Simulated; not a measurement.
# MgBr: a trial structure relaxed, part 3 of 3

Where does MgBr go from the start given, hexagonal BN type (P6_3/mmc, No. 194)?

DFT PBE, scalar-relativistic, plane waves, PAW. Earlier steps stand in the parts before.

## 5. The relaxation

Input file input.yaml:

```yaml
crystal:
  lattice:
    - [5.1728403404, 0.0, 0.0]
    - [-2.5864201702, 4.4798111445, 0.0]
    - [0.0, 0.0, 6.0608627664]
  atoms:
    - { symbol: Mg, position: [0.3333333333, 0.6666666667, 0.25] }
    - { symbol: Mg, position: [0.6666666667, 0.3333333333, 0.75] }
    - { symbol: Br, position: [0.3333333333, 0.6666666667, 0.75] }
    - { symbol: Br, position: [0.6666666667, 0.3333333333, 0.25] }
basis:
  ecutwfc: 420
kpoints:
  mp_grid: { grid: [12, 12, 8] }
hamiltonian:
  xc: pbe
scf:
  occupations: { method: gaussian, width: 0.1 }
output:
  forces: true
  stress: true
  eigenvalues: true
  write_density: true
  write_potential: true
  elf: true
  volumetric_format: npy
relax:
  adjacent_minimum: "off"
  f_tol: 0.01
  max_steps: 80
  cell: { stress_tol: 0.05 }
```

The run is started by

```
$ dft run input.yaml --threads 1 --pin off --max-ram 2560MiB --backend cpu --events-out ev --progress --plain --runs-dir out
```

The program printed (excerpt; [...] marks lines left out):

```text
Warning: RAYON_NUM_THREADS=1 ignored (pool sized by the plan → 1); use --threads N
[...]
Pseudopotentials: kind: paw
Pseudopotential: Mg, paw, valence charge 10, recommended cutoff 420 eV (normal), Mg.paw
Pseudopotential: Br, paw, valence charge 7, recommended cutoff 420 eV (normal), Br.paw
Functional definition: PBE
[...]
Crystal: 4 atoms, lattice volume = 140.450 Å³
[...]
  cell:  # Å, volume = 140.1551 Å³
    - [5.169763940573193, 0.0, 0.0]
    - [-2.5848819702865966, 4.47714690410513, 0.0]
    - [0.0, 0.0, 6.055317102896658]
  atoms:
    - { symbol: Mg, position: [0.33333333333333337, 0.6666666666666667, 0.25] }
    - { symbol: Mg, position: [0.6666666666666667, 0.33333333333333337, 0.75] }
    - { symbol: Br, position: [0.33333333333333337, 0.6666666666666667, 0.75] }
    - { symbol: Br, position: [0.6666666666666667, 0.33333333333333337, 0.25] }
```

It took 86 s on 1 thread of Arm Neoverse N1, shared host; peak memory 0.51 GiB.

Relaxation path:

```
step  E - E(step 1) (eV/cell)  largest force component (eV/Å)  pressure (GPa)  volume (Å³)
   1                   0.0000                          0.0000           -0.06       140.45
   2                  -0.0001                          0.0000           -0.02       140.16
   3                  -0.0001                          0.0000           -0.02       140.16
```

Step 1 is the start. Step 3 repeats the geometry before it on a plane-wave basis chosen anew for that cell, so its energy need not be comparable with the rows above.

|  | before | after | change |
| --- | --- | --- | --- |
| a (Å) | 5.173 | 5.170 | -0.1 % |
| b (Å) | 5.173 | 5.170 | -0.1 % |
| c (Å) | 6.061 | 6.055 | -0.1 % |
| volume (Å³/atom) | 35.11 | 35.04 | -0.2 % |
| shortest distance (Å) | 2.987 | 2.985 | -0.1 % |
| space group (0.01 Å) | P6_3/mmc | P6_3/mmc | same |

Forces and stress were held to the start's 24 operations: a distortion of lower symmetry was not tested.

Density in a lattice plane of the grid's cell (edges 5.17 and 6.06 Å, at 0.333 of the third edge), which holds Mg and Br.

Values in e/Å³, 12 rows by 10 columns:
```
 0.04  0.04  0.04  0.04  0.04  0.06  0.11  0.12  0.08  0.05
 0.06  0.08  0.08  0.07  0.06  0.10  1.83  3.51  0.22  0.07
 0.08  0.10  0.11  0.08  0.08  0.17 12.32 22.43  1.00  0.08
 0.06  0.08  0.08  0.07  0.06  0.10  1.94  3.72  0.23  0.07
 0.04  0.04  0.04  0.04  0.04  0.06  0.10  0.12  0.07  0.05
 0.03  0.02  0.02  0.02  0.04  0.08  0.14  0.15  0.10  0.04
 0.04  0.03  0.03  0.03  0.07  0.20  0.49  0.56  0.29  0.09
 0.06  0.04  0.03  0.05  0.14  0.59  1.11  1.06  0.85  0.23
 0.08  0.04  0.04  0.06  0.19  0.85  0.70  0.33  1.09  0.32
 0.06  0.04  0.03  0.05  0.14  0.59  1.12  1.09  0.85  0.23
 0.04  0.03  0.03  0.03  0.07  0.21  0.50  0.57  0.30  0.10
 0.03  0.02  0.02  0.02  0.04  0.07  0.13  0.15  0.09  0.04
```
Columns run along the first of these edges and rows up along the second, over one cell in 10 and 12 even steps from the bottom left corner. Atoms in the plane (fractional): Mg at (0.67, 0.75), Br at (0.67, 0.25).

ELF in the same plane.

Ten even steps from '0' (0.01) to '9' (0.87):
```
00011000012222222210
11222111121000001211
22344322210023320122
23455432210244441022
34555533210342342012
23455432210243441022
22344322210023310122
11222211121100001211
00011000012222222110
00000000012455543210
00000000125688876421
11111111357999998742
21222112579997899874
22232223689830159985
32233223699710038985
22232223689830159985
21222112579987799864
11111111357999998742
00000000135678876421
00000000012345543210
```
Columns run along the first of these edges and rows up along the second, over one cell in 20 and 20 even steps from the bottom left corner. Atoms in the plane (fractional): Mg at (0.67, 0.75), Br at (0.67, 0.25).

Both are smooth fields of the valence electrons: close to the nuclei they are not physical.

Maxima of ELF outside the ion cores: 0.89 in the shell around Br, 0.8 Å from Br.

## 6. Changing settings: ecutwfc 250 eV, ecutrho_ratio 9

Changes to input.yaml since step 5:

```diff
@@ -11,3 +11,4 @@
 basis:
-  ecutwfc: 420
+  ecutwfc: "250 eV"
+  ecutrho_ratio: 9
 kpoints:
@@ -20,8 +21,4 @@
   forces: true
+  eigenvalues: true
   stress: true
-  eigenvalues: true
-  write_density: true
-  write_potential: true
-  elf: true
-  volumetric_format: npy
 relax:
```

The run is started by

```
$ dft run input.yaml --threads 1 --pin off --max-ram 2560MiB --backend cpu --events-out ev --progress --plain --runs-dir out
```

The program printed (excerpt; [...] marks lines left out):

```text
Warning: basis.ecutwfc = 250 eV is below the records' recommended 420 eV, and the density's cutoff is lower with it unless basis.ecutrho_ratio is high enough to keep the records' density cutoff: compare with a run at a higher cutoff
Warning: RAYON_NUM_THREADS=1 ignored (pool sized by the plan → 1); use --threads N
[...]
[... 4 set-up lines as earlier in the session ...]
[...]
  F+E_penalty+E_count = -9415.07646455 eV   max|allowed force component| = 4.487e-16 eV/Å   (the final SCF, on the basis selected at the relaxed cell)
  cell:  # Å, volume = 140.1922 Å³
    - [5.171138688789542, -9.982222691177222e-37, 0.0]
    - [-2.585569344394771, 4.478337470984296, 0.0]
    - [0.0, 0.0, 6.053697306067855]
  atoms:
    - { symbol: Mg, position: [0.33333333333333326, 0.6666666666666665, 0.24999999999999997] }
    - { symbol: Mg, position: [0.6666666666666666, 0.33333333333333326, 0.75] }
    - { symbol: Br, position: [0.33333333333333326, 0.6666666666666665, 0.75] }
    - { symbol: Br, position: [0.6666666666666666, 0.33333333333333326, 0.24999999999999997] }
```

Wall time 64 s (1 thread of Arm Neoverse N1, shared host); peak memory 0.46 GiB.

```
    run     ending    energy change  pressure (GPa)  gap (eV)  force (eV/Å)  cycles  time
 step 5  converged                0             0.0      0.00          0.00       -  86 s
variant  converged  +195.9 meV/atom             0.0      0.00          0.00       -  64 s
```

Changing the cutoff and numerical grids moves the energy by +195.9 meV/atom. The log warns that the cutoff is under what these potentials recommend, so the shift holds truncation error. The variant is not converged in its settings.

## 7. Results

This closing draws on all 3 parts. Changes of volume or cell count from the first structure of part 1.

Formation energies count from the elements, computed with the same settings in runs not shown here.

| quantity | value |
| --- | --- |
| cell | a = 5.170 Å, b = 5.170 Å, c = 6.055 Å, α = 90.00°, β = 90.00°, γ = 120.00° |
| space group | P6_3/mmc (No. 194) |
| volume | 35.04 Å³/atom |
| gap on the mesh | none (metal) |
| formation energy from the elements | -0.472 eV/atom |

In words: The space group stayed P6_3/mmc, and from the first guess the volume went from 32.29 to 35.04 Å³/atom. With -0.47 eV/atom it lies under the elements, which doesn't yet make it stable against other compounds of them. The final runs have no spin polarisation, so no magnetic state was tried and one may lie lower. 
